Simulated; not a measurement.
# GaNi2: a trial structure relaxed

Aim: relax a trial structure of GaNi2 and see where it ends.

Method: DFT PBE, scalar-relativistic, plane waves, PAW.

## (1) Starting point

The structure is tetragonal, space group P4/mmm (No. 123). Conventional cell: a = 4.242 Å, b = 4.242 Å, c = 4.856 Å, α = 90.00°, β = 90.00°, γ = 90.00°. Around Ga (site symmetry mmm) lie 4 Ni at 2.12 to 2.43 Å. Ni (site symmetry mmm) is surrounded by 2 Ni at 2.12 Å and 2 Ga at 2.43 Å. Ni (site symmetry 4/mmm) has 6 Ni at 2.12 to 2.43 Å as nearest neighbours. Ni (site symmetry 4/mmm) has 4 Ga at 2.12 Å and 2 Ni at 2.43 Å as nearest neighbours.

Structure file:

```xyz
6
Lattice="4.2424 0.0000 0.0000 0.0000 4.2424 0.0000 0.0000 0.0000 4.8565" Properties=species:S:1:pos:R:3 pbc="T T T"
Ga    2.1212    0.0000    0.0000
Ga    0.0000    2.1212    0.0000
Ni    2.1212    0.0000    2.4282
Ni    0.0000    2.1212    2.4282
Ni    0.0000    0.0000    2.4282
Ni    0.0000    0.0000    0.0000
```

Recipe of the guess: random cell by space group and Wyckoff sites (P4/mmm, No. 123). Its size is a rough estimate.

## (2) Probe: one point on a coarse mesh

input.yaml

```yaml
crystal:
  lattice:
    - [4.24241005, 0.0, 0.0]
    - [0.0, 4.24241005, 0.0]
    - [0.0, 0.0, 4.85646107]
  atoms:
    - { symbol: Ga, position: [0.5, 0.0, 0.0] }
    - { symbol: Ga, position: [0.0, 0.5, 0.0] }
    - { symbol: Ni, position: [0.5, 0.0, 0.5], spin: -2.0 }
    - { symbol: Ni, position: [0.0, 0.5, 0.5], spin: -2.0 }
    - { symbol: Ni, position: [0.0, 0.0, 0.5], spin: 2.0 }
    - { symbol: Ni, position: [0.0, 0.0, 0.0], spin: 2.0 }
basis:
  ecutwfc: 420
kpoints:
  mp_grid: { grid: [4, 4, 4] }
hamiltonian:
  xc: pbe
scf:
  occupations: { method: gaussian, width: 0.1 }
  lower_state_search: "off"
output:
  forces: true
  stress: true
  eigenvalues: true
  populations: true
magnetization:
  spin_polarized: true
```

The run is started by

```
$ dft run input.yaml --threads 1 --pin off --max-ram 2560MiB --backend cpu --events-out ev --progress --plain --runs-dir out
```

The program printed, shortened:

```text
[...]
SCF converged after 19 iterations
Magnetization: -1.8666 μB (48.0667 up, 49.9333 down)
Absolute magnetization: 2.0636 μB (∫|ρ↑−ρ↓|, with the PAW one-centre terms)
Spin contamination: 0.0402 ħ² per cell (⟨S²⟩ above its minimum at these occupations)
Per-site moments (μB) at R_I (Å): [(-0.0004930014769719318, 0.8749970728125), (-0.000493001476971526, 0.8749970728125), (-0.5720713645538098, 0.8749970728125), (-0.5720713645538091, 0.8749970728125), (-0.7543445926542708, 0.8749970728125), (0.005194697791812169, 0.8749970728125)]
Free energy (F): -30921.095742 eV
[...]
E sigma→0 (E₀):  -30921.084624 eV
Entropy (-TS):   -0.022235 eV (-3.706 meV/atom)
Fermi energy:    12.747086 eV
[...]
--- Forces (eV/Å), atoms counted from 1 ---
  atom   1  Ga    -0.00000000     0.00000000     0.00000000
  atom   2  Ga     0.00000000     0.00000000     0.00000000
  atom   3  Ni     0.00000000    -0.00000000     0.00000000
  atom   4  Ni     0.00000000     0.00000000     0.00000000
  atom   5  Ni     0.00000000     0.00000000     0.00000000
  atom   6  Ni    -0.00000000     0.00000000     0.00000000
[...]
--- Stress (GPa, compression-positive) ---
       29.685189       0.000000       0.000000
        0.000000      29.685189       0.000000
        0.000000       0.000000      -1.658663
  P = ⅓ Tr σ = 19.2372 GPa (192.372 kbar)
--- Band table (eV; the first three rows and the last of 36) ---
[...]
--- Löwdin populations: 6 sites ---
  site symbol       q [e]    m [muB]
     0     Ga     13.5057    -0.0199
     1     Ga     13.5057    -0.0199
     2     Ni     17.5702    -0.5705
     3     Ni     17.5702    -0.5705
     4     Ni     17.7122    -0.7331
     5     Ni     17.5333    -0.0014
  spilling = 0.006148 (of n_electrons = 98.000000)
```

It took 21 s on 1 thread of Arm Neoverse V2, shared host; peak memory 0.45 GiB.

Site by site:

```csv
atom,moment in the atom's sphere (μB),Löwdin electrons
Ga1,0.00,13.51
Ga2,0.00,13.51
Ni3,-0.57,17.57
Ni4,-0.57,17.57
Ni5,-0.75,17.71
Ni6,0.01,17.53
```

The Löwdin counts miss 0.60 of the 98 electrons, which the atomic orbitals do not span, so they are no charges.

From the probe: pressure 19.2 GPa, largest force 0.00 eV/Å, gap on this mesh none (metal). A guess like this is first relaxed loosely on the coarse mesh.

## (3) Rough relaxation on the coarse mesh

Changes to input.yaml since step 2:

```diff
@@ -28 +28,6 @@
   spin_polarized: true
+relax:
+  adjacent_minimum: "off"
+  f_tol: 0.04
+  max_steps: 70
+  cell: { stress_tol: 0.4 }
```

The run is started by

```
$ dft run input.yaml --threads 1 --pin off --max-ram 2560MiB --backend cpu --events-out ev --progress --plain --runs-dir out
```

The program printed:

```text
Warning: RAYON_NUM_THREADS=1 ignored (pool sized by the plan → 1); use --threads N
Engine: dft, aarch64-unknown-linux-gnu
Pseudopotentials: kind: paw
Pseudopotential: Ga, paw, valence charge 13, recommended cutoff 420 eV (normal), Ga.paw
Pseudopotential: Ni, paw, valence charge 18, recommended cutoff 420 eV (normal), Ni.paw
Functional definition: PBE
  parameter kappa = 0.804
  parameter beta = 0.06672455060314922
  exchange = pbe_x(kappa = kappa, mu = beta*pi^2/3)
  correlation = pbe_c(beta = beta)
Crystal: 6 atoms, lattice volume = 87.407 Å³
Basis set: ecut = 420 eV, 1681 PW (Γ), exchange–correlation on 60×60×72 points (8 copies of the dense FFT grid, shifted against one another)
Bands: 64, of which v1, the nominal top of the filled ones, is band 49 counted from 1 (48 counted from 0)
Symmetry: 16 space group operations
Space group: P4/mmm (ITA 123), of the structure as read, at distance tolerance 4.4e-5 Å
Magnetic group: BNS 123.339 (UNI 999), of the structure as read, at distance tolerance 4.4e-5 Å
k-points: 18 of 64
Non-local potential: Ga, projectors of the file, l = 0: 2, l = 1: 2, l = 2: 3, l = 3: 1
Non-local potential: Ni, projectors of the file, l = 0: 3, l = 1: 2, l = 2: 3, l = 3: 1
PAW form: soft (Blöchl's): semilocal exchange-correlation on the pseudo side does not see the compensation charge
PAW one-centre angular grid: Ga, 590 points (default); XC on 64 Gauss nodes
PAW one-centre angular grid: Ni, 590 points (default); XC on 64 Gauss nodes
Initial density: superposition of atomic densities (chi_scale 0.1, normalization cell)
Starting moments: Σ|m| = 8 μB on 4 of 6 sites
Starting magnetic order: compensated ferrimagnet; no operation exchanges its spin sublattices
Initial wavefunctions: pseudopotential atomic-orbital guess
Functional: x = pbe(κ = 0.804, μ = 0.2195149727645171), c = pbe(β = 0.06672455060314922)
SCF iter   1: F=—  HF=-30922.568287 eV  |F-HF|=—  |Δ(HF+E_count)|=         —  Δρ=1.87e-1 (↑1.51e-1 ↓1.87e-1)  dr2=2.52e1  dr2_m=1.76e1  M=-0.869 μB ∫|m|=2.074 μB  β_m=0.30  ethr=3.10e-3  ⟨swp⟩=5.2  Hψ=7987  notcnv=0  defer=18
preconditioner: auto → Kerker (q_TF=auto, 2.781 Å⁻¹)  [metal: Δε(μ)=0.083 eV  Ē_g=13.023 eV  σ=0.100 eV  W_gap=0.43  n_scr=28 (ndim 8)  ℏωp=32.3 eV  f_vac=0.025  D(μ)=3.67/eV (n_scr^D=28)]
spin=Collinear: Kerker preconditioning applied to the charge; magnetization (m = ρ↑ − ρ↓) channel mixes plain (no charge-response kernel on spin).
SCF iter   2: F=—  HF=-30920.266562 eV  |F-HF|=—  |Δ(HF+E_count)|=    2.30e0  Δρ=1.37e-1 (↑1.37e-1 ↓1.22e-1)  dr2=3.35e0  dr2_m=1.27e1  M=-0.782 μB ∫|m|=2.966 μB  β_m=0.30  ethr=3.10e-3  ⟨swp⟩=3.0  Hψ=4714  notcnv=0  defer=283
Mixer restart at iter 2: flushing history
spin-set hold released at iteration 2 (the charge has settled, or the pull on large starting moments outlasts its swing): the magnetisation degrees of freedom join the quasi-Newton model from the next iteration; the mixer history was flushed
SCF iter   3: F=—  HF=-30920.664738 eV  |F-HF|=—  |Δ(HF+E_count)|=   3.98e-1  Δρ=1.21e-1 (↑9.39e-2 ↓1.21e-1)  dr2=5.74e0  dr2_m=8.58e0  M=-1.186 μB ∫|m|=2.465 μB  β_m=0.65  ethr=3.10e-3  ⟨swp⟩=2.5  Hψ=3615  notcnv=0  defer=260
SCF iter   4: F=—  HF=-30922.550327 eV  |F-HF|=—  |Δ(HF+E_count)|=    1.89e0  Δρ=1.51e-1 (↑1.51e-1 ↓1.28e-1)  dr2=3.95e1  dr2_m=4.00e0  M=0.172 μB ∫|m|=1.647 μB  β_m=0.41  ethr=3.10e-3  ⟨swp⟩=3.6  Hψ=4052  notcnv=0  defer=254  recentre
SCF iter   5: F=—  HF=-30922.903762 eV  |F-HF|=—  |Δ(HF+E_count)|=   3.53e-1  Δρ=1.13e-1 (↑1.13e-1 ↓1.04e-1)  dr2=2.49e1  dr2_m=1.60e0  M=-2.116 μB ∫|m|=2.635 μB  β_m=0.42  ethr=3.10e-3  ⟨swp⟩=3.1  Hψ=4821  notcnv=0  defer=232
SCF iter   6: F=—  HF=-30921.114635 eV  |F-HF|=—  |Δ(HF+E_count)|=    1.79e0  Δρ=3.27e-2 (↑2.52e-2 ↓3.27e-2)  dr2=1.97e0  dr2_m=1.53e-1  M=-1.165 μB ∫|m|=1.400 μB  β_m=0.40  ethr=3.10e-3  ⟨swp⟩=3.0  Hψ=4581  notcnv=0  defer=251
SCF iter   7: F=—  HF=-30921.037968 eV  |F-HF|=—  |Δ(HF+E_count)|=   7.67e-2  Δρ=2.09e-2 (↑1.74e-2 ↓2.09e-2)  dr2=2.85e-1  dr2_m=2.29e-1  M=-1.467 μB ∫|m|=1.611 μB  β_m=0.70  ethr=2.01e-3  ⟨swp⟩=2.2  Hψ=2961  notcnv=0  defer=246
SCF iter   8: F=—  HF=-30921.101779 eV  |F-HF|=—  |Δ(HF+E_count)|=   6.38e-2  Δρ=1.86e-2 (↑1.86e-2 ↓1.20e-2)  dr2=2.80e-1  dr2_m=9.57e-2  M=-1.657 μB ∫|m|=1.778 μB  β_m=0.75  ethr=2.91e-4  ⟨swp⟩=2.0  Hψ=3722  notcnv=0  defer=257
SCF iter   9: F=—  HF=-30921.106933 eV  |F-HF|=—  |Δ(HF+E_count)|=   5.15e-3  Δρ=1.44e-2 (↑1.44e-2 ↓7.85e-3)  dr2=2.32e-1  dr2_m=4.05e-2  M=-1.822 μB ∫|m|=1.955 μB  β_m=0.88  ethr=2.85e-4  ⟨swp⟩=2.3  Hψ=3357  notcnv=0  defer=255
SCF iter  10: F=—  HF=-30921.108905 eV  |F-HF|=—  |Δ(HF+E_count)|=   1.97e-3  Δρ=6.82e-3 (↑6.82e-3 ↓6.35e-3)  dr2=1.04e-1  dr2_m=2.85e-3  M=-1.864 μB ∫|m|=2.051 μB  β_m=0.74  ethr=2.37e-4  ⟨swp⟩=2.2  Hψ=2912  notcnv=0  defer=255
SCF iter  11: F=—  HF=-30921.095436 eV  |F-HF|=—  |Δ(HF+E_count)|=   1.35e-2  Δρ=2.89e-3 (↑2.54e-3 ↓2.89e-3)  dr2=7.28e-3  dr2_m=4.39e-3  M=-1.837 μB ∫|m|=2.017 μB  β_m=0.74  ethr=1.06e-4  ⟨swp⟩=2.0  Hψ=3771  notcnv=0  defer=252
SCF iter  12: F=—  HF=-30921.095825 eV  |F-HF|=—  |Δ(HF+E_count)|=   3.89e-4  Δρ=8.30e-4 (↑8.30e-4 ↓7.90e-4)  dr2=1.26e-3  dr2_m=1.60e-4  M=-1.878 μB ∫|m|=2.071 μB  β_m=0.70  ethr=7.43e-6  ⟨swp⟩=2.0  Hψ=3208  notcnv=0  defer=252
SCF iter  13: F=—  HF=-30921.095770 eV  |F-HF|=—  |Δ(HF+E_count)|=   5.49e-5  Δρ=1.10e-3 (↑1.10e-3 ↓3.52e-4)  dr2=1.35e-3  dr2_m=1.18e-4  M=-1.866 μB ∫|m|=2.056 μB  β_m=0.65  ethr=1.28e-6  ⟨swp⟩=2.0  Hψ=3279  notcnv=0  defer=252
SCF iter  14: F=—  HF=-30921.095682 eV  |F-HF|=—  |Δ(HF+E_count)|=   8.86e-5  Δρ=3.91e-4 (↑3.91e-4 ↓1.11e-4)  dr2=1.18e-4  dr2_m=3.79e-5  M=-1.867 μB ∫|m|=2.056 μB  β_m=0.66  ethr=1.28e-6  ⟨swp⟩=2.0  Hψ=2489  notcnv=0  defer=252
SCF iter  15: F=—  HF=-30921.095674 eV  |F-HF|=—  |Δ(HF+E_count)|=   7.86e-6  Δρ=1.85e-4 (↑1.85e-4 ↓8.64e-5)  dr2=6.30e-5  dr2_m=2.43e-6  M=-1.869 μB ∫|m|=2.059 μB  β_m=0.51  ethr=1.20e-7  ⟨swp⟩=1.9  Hψ=2610  notcnv=0  defer=252
SCF iter  16: F=—  HF=-30921.095742 eV  |F-HF|=—  |Δ(HF+E_count)|=   6.81e-5  Δρ=6.04e-5 (↑6.04e-5 ↓3.55e-5)  dr2=5.69e-6  dr2_m=6.66e-7  M=-1.868 μB ∫|m|=2.058 μB  β_m=0.76  ethr=6.43e-8  ⟨swp⟩=1.4  Hψ=2105  notcnv=0  defer=252
SCF iter  17: F=—  HF=-30921.095742 eV  |F-HF|=—  |Δ(HF+E_count)|=   3.52e-7  Δρ=2.70e-5 (↑2.70e-5 ↓2.06e-5)  dr2=2.39e-6  dr2_m=2.18e-8  M=-1.867 μB ∫|m|=2.057 μB  β_m=0.68  ethr=5.81e-9  ⟨swp⟩=2.1  Hψ=2729  notcnv=0  defer=252
SCF iter  18: F=—  HF=-30921.095742 eV  |F-HF|=—  |Δ(HF+E_count)|=   3.78e-8  Δρ=4.10e-5 (↑4.10e-5 ↓2.49e-5)  dr2=2.43e-6  dr2_m=1.41e-7  M=-1.867 μB ∫|m|=2.057 μB  β_m=0.55  ethr=2.44e-9  ⟨swp⟩=2.0  Hψ=3242  notcnv=0  defer=252
SCF iter  19: F=-30921.095742 eV  HF=-30921.095742 eV  |F-HF|=2.12e-8  |Δ(HF+E_count)|=   2.17e-7  Δρ=5.16e-6 (↑5.16e-6 ↓2.66e-6)  dr2=5.55e-8  dr2_m=3.70e-9  M=-1.867 μB ∫|m|=2.057 μB  ethr=1.02e-10  ⟨swp⟩=10.3  Hψ=11823  notcnv=0
WARN: the starting moments were not kept: 1 of 4 ended reversed and 2 kept their direction, counting a site from 0.1 of the cell's largest site moment. The largest reversed, site 4 (counted from 0, in the order of the report's site_moments_mub), started with +2.0 μB and closes at -7.5e-1 μB in its sphere. The starting moments cancel, and the net magnetisation is 1.9e0 μB in size, over 0.1 of its absolute magnetisation of 2.0e0 μB. The SCF closed on another magnetic arrangement than the starting moments describe; that does not show which of the two is lower. To try another start: change the starting moments (crystal.atoms[].spin, magnetization.per_species, magnetization.initial_magnetization, or on a non-collinear deck that types none of these the spinor_matrix: blocks that start its atoms; where the total moment is fixed, keep their sum and leave initial_magnetization as it is; typed ones take the place of any that the run laid by itself, positive ones on a crystal's lanthanoids without a Hubbard term where scf.initial_density.shell_occupations: [] is typed); see also scf.mixing.spin_hold.
SCF 1 converged in 19 iterations: F = -30921.095742 eV  dr2 = 5.55e-8
relax step   1: F+E_penalty+E_count = -30921.09574189 eV  Δ(F+E_penalty+E_count) = +0.000e0 eV  max|allowed force component| = 4.615e-29 eV/Å  Δτ_max = 0.0000 Å  P = +19.237 GPa  Ω = 87.407 Å³  (19 SCF iters, dr2 threshold 1.00e-7 eV, accepted)
[... from here on, the SCF cycles and remarks between the steps are left out ...]
relax step   2: F+E_penalty+E_count = -30922.01087167 eV  Δ(F+E_penalty+E_count) = -9.151e-1 eV  max|allowed force component| = 2.613e-29 eV/Å  Δτ_max = 0.0000 Å  P = +6.493 GPa  Ω = 94.548 Å³  energy of the carried Pulay correction = -3.235e-3 eV  (17 SCF iters, dr2 threshold 6.00e-7 eV, accepted)
relax step   3: F+E_penalty+E_count = -30922.24485466 eV  Δ(F+E_penalty+E_count) = -2.340e-1 eV  max|allowed force component| = 4.358e-29 eV/Å  Δτ_max = 0.0000 Å  P = +1.686 GPa  Ω = 98.410 Å³  energy of the carried Pulay correction = -4.930e-3 eV  (16 SCF iters, dr2 threshold 6.00e-7 eV, accepted)
relax step   4: F+E_penalty+E_count = -30922.27095146 eV  Δ(F+E_penalty+E_count) = -2.610e-2 eV  max|allowed force component| = 1.137e-29 eV/Å  Δτ_max = 0.0000 Å  P = -0.088 GPa  Ω = 100.230 Å³  energy of the carried Pulay correction = -5.714e-3 eV  (15 SCF iters, dr2 threshold 6.00e-7 eV, accepted)
relax step   5: F+E_penalty+E_count = -30922.28744927 eV  Δ(F+E_penalty+E_count) = -1.650e-2 eV  max|allowed force component| = 1.118e-29 eV/Å  Δτ_max = 0.0000 Å  P = +0.286 GPa  Ω = 100.230 Å³  stress off target by 4.41e-1 GPa  SCF on the basis re-selected at this cell (its energy is not comparable with the rows above)  (17 SCF iters)
relax step   6: F+E_penalty+E_count = -30922.28788148 eV  Δ(F+E_penalty+E_count) = -4.322e-4 eV  max|allowed force component| = 1.127e-29 eV/Å  Δτ_max = 0.0000 Å  P = -0.007 GPa  Ω = 100.584 Å³  energy of the carried Pulay correction = -1.185e-4 eV  (12 SCF iters, dr2 threshold 4.85e-7 eV, accepted)
relax step   7: F+E_penalty+E_count = -30922.28802154 eV  Δ(F+E_penalty+E_count) = -1.401e-4 eV  max|allowed force component| = 1.062e-29 eV/Å  Δτ_max = 0.0000 Å  P = -0.012 GPa  Ω = 100.584 Å³  stress off target by 7.04e-2 GPa  SCF on the basis re-selected at this cell (its energy is not comparable with the rows above)  (8 SCF iters)
basis re-selected at this cell: Δ(F+E_penalty+E_count) = -1.401e-4 eV, ΔP = -0.005 GPa vs the last step (what re-selecting the basis moved, of the pressure what is left beyond the Pulay correction that the steps carried, after the strain that the cell walked since its last selection, with what the two solves' SCF thresholds leave and, on support functions, any second-order correction that the steps lacked; it is no measure of the basis error at this ecutwfc). This SCF's stress stands 7.04e-2 GPa from its target on what of the cell is left free (relax.cell.stress_tol is 4.00e-1 GPa) and its largest allowed force component is 1.06e-29 eV/Å (relax.f_tol is 4.00e-2 eV/Å): within both
SCF converged after 8 iterations
Magnetization: -1.5430 μB (48.2285 up, 49.7715 down)
Absolute magnetization: 1.8327 μB (∫|ρ↑−ρ↓|, with the PAW one-centre terms)
Spin contamination: 0.0528 ħ² per cell (⟨S²⟩ above its minimum at these occupations)
Per-site moments (μB) at R_I (Å): [(0.004250399752327621, 0.9496998098882977), (0.0042503997523273985, 0.9496998098882977), (-0.48987465906858635, 0.9496998098882977), (-0.489874659068586, 0.9496998098882977), (-0.6819281934630187, 0.9496998098882977), (0.03186976463498779, 0.9496998098882977)]
Free energy (F): -30922.288022 eV
Harris-Foulkes:  -30922.288022 eV  (|F-HF|=7.60e-10)
Internal energy: -30922.251427 eV  (E = F + TS)
E sigma→0 (E₀):  -30922.269724 eV
Entropy (-TS):   -0.036594 eV (-6.099 meV/atom)
Fermi energy:    10.443740 eV
--- Per-component energies (eV) ---
  E_band       = -1710.249607
  E_kinetic    = 1362.920963
  E_local      = -22726.959731  (includes V_loc(G=0)·N_el)
  E_nonlocal   = 3407.093670
  E_hartree    = 9870.164011
  E_xc         = -473.173989
  E_vxc        = -547.151223  (∫ρ·V_xc dr)
  E_paw        = -10508.576320  (= ΣΔE_a)
  E_vpaw       = -2946.485784  (= ΣTr[D̂ρ^β])
  E_aug_tail   = 0.001704  (compensation charges beyond the density's cutoff)
  E_ewald      = -11853.721736
  E_smearing   = -0.036594  (= −TS)
  E_closure    = -0.000000  (closes the sum)
  Σ components = -30922.288022   (vs F -30922.288022, Δ=0.00e0)
--- Forces (eV/Å), atoms counted from 1 ---
  atom   1  Ga     0.00000000    -0.00000000     0.00000000
  atom   2  Ga     0.00000000    -0.00000000     0.00000000
  atom   3  Ni     0.00000000     0.00000000     0.00000000
  atom   4  Ni    -0.00000000    -0.00000000     0.00000000
  atom   5  Ni     0.00000000    -0.00000000     0.00000000
  atom   6  Ni    -0.00000000     0.00000000     0.00000000
  max |Σ_I F_I| component: 1.64e-29 eV/Å
--- Stress (GPa, compression-positive) ---
        0.017305       0.000000       0.000000
        0.000000       0.017305       0.000000
        0.000000       0.000000      -0.070401
  P = ⅓ Tr σ = -0.0119 GPa (-0.119 kbar)
--- Band table (eV; the first three rows and the last of 36) ---
  k-point 0 ↑: bands = ["-92.6708", "-92.0877", "-91.8660", "-91.8642", "-53.1894", "-53.1894", "-52.8953", "-52.6594", "-52.6594", "-52.4144", "-52.4108", "-52.3303", "-52.3303", "-52.3047", "-52.0755", "-52.0755", "-4.2448", "-4.2245", "-4.2107", "-4.1579", "-4.1488", "-4.1226", "-4.1226", "-4.0539", "-4.0539", "-4.0226", "1.3847", "5.1360", "6.6747", "7.5267", "7.6316", "7.6316", "7.6520", "7.9009", "8.6028", "8.6698", "8.8574", "8.8574", "9.0874", "9.3326", "9.5107", "9.5107", "9.6250", "9.6250", "10.1356", "10.2465", "10.5295", "10.5295", "10.5488", "10.7857", "11.9311", "12.3960", "12.9458", "14.2005", "15.1684", "15.1684", "15.3326", "15.3326", "17.4656", "18.3743", "20.0520", "20.1559", "20.3107", "20.3107"]
[... 3 lines left out ...]
--- Relaxed structure (5 steps of the walk, 5 accepted, 2 SCFs on fresh bases) ---
  F+E_penalty+E_count = -30922.28802154 eV   max|allowed force component| = 1.062e-29 eV/Å   (the final SCF, on the basis selected at the relaxed cell)
  cell:  # Å, volume = 100.5836 Å³
    - [4.604605138852352, -4.878847798321565e-33, 0.0]
    - [-3.405988085620715e-33, 4.604605138852352, 0.0]
    - [0.0, 0.0, 4.743972735326399]
  atoms:
    - { symbol: Ga, position: [0.5, -3.402748466287038e-35, 0.0] }
    - { symbol: Ga, position: [3.890227604364864e-36, 0.5, 0.0] }
    - { symbol: Ni, position: [0.5, 1.1358504054719672e-35, 0.5] }
    - { symbol: Ni, position: [3.978893760589659e-36, 0.5, 0.5] }
    - { symbol: Ni, position: [1.3997061087043832e-34, -1.1328948669311348e-35, 0.5] }
    - { symbol: Ni, position: [2.614543281679975e-35, 1.1280921168022896e-35, 0.0] }
--- Löwdin populations: 6 sites ---
  site symbol       q [e]    m [muB]
     0     Ga     13.5154     0.0070
     1     Ga     13.5154     0.0070
     2     Ni     17.5698    -0.4855
     3     Ni     17.5698    -0.4855
     4     Ni     17.7144    -0.6593
     5     Ni     17.5167     0.0224
  spilling = 0.006108 (of n_electrons = 98.000000)
```

Wall time 2.1 min (1 thread of Arm Neoverse V2, shared host); peak memory 0.51 GiB.

Step by step:

```csv
step,E - E(step 1) (eV/cell),largest force component (eV/Å),pressure (GPa),volume (Å³)
1,0.0000,0.0000,19.24,87.41
2,-0.9151,0.0000,6.49,94.55
3,-1.1491,0.0000,1.69,98.41
4,-1.1752,0.0000,-0.09,100.23
5,-1.1917,0.0000,0.29,100.23
6,-1.1921,0.0000,-0.01,100.58
7,-1.1923,0.0000,-0.01,100.58
```

Step 1 is the start. Steps 5, 7 each repeat the geometry before them on a plane-wave basis chosen anew, so the energy can jump there without any move.

|  | before | after | change |
| --- | --- | --- | --- |
| a (Å) | 4.242 | 4.605 | +8.5 % |
| b (Å) | 4.242 | 4.605 | +8.5 % |
| c (Å) | 4.856 | 4.744 | -2.3 % |
| volume (Å³/atom) | 14.57 | 16.76 | +15.1 % |
| shortest distance (Å) | 2.121 | 2.302 | +8.5 % |
| space group (0.01 Å) | P4/mmm | P4/mmm | same |

Forces and stress were held to the start's 16 operations: a distortion of lower symmetry was not tested.

Site by site:

```csv
atom,moment in the atom's sphere (μB),Löwdin electrons
Ga1,0.00,13.52
Ga2,0.00,13.52
Ni3,-0.49,17.57
Ni4,-0.49,17.57
Ni5,-0.68,17.71
Ni6,0.03,17.52
```

The Löwdin counts miss 0.60 of the 98 electrons, which the atomic orbitals do not span, so they are no charges.

(Part 1 of 2 ends here.)
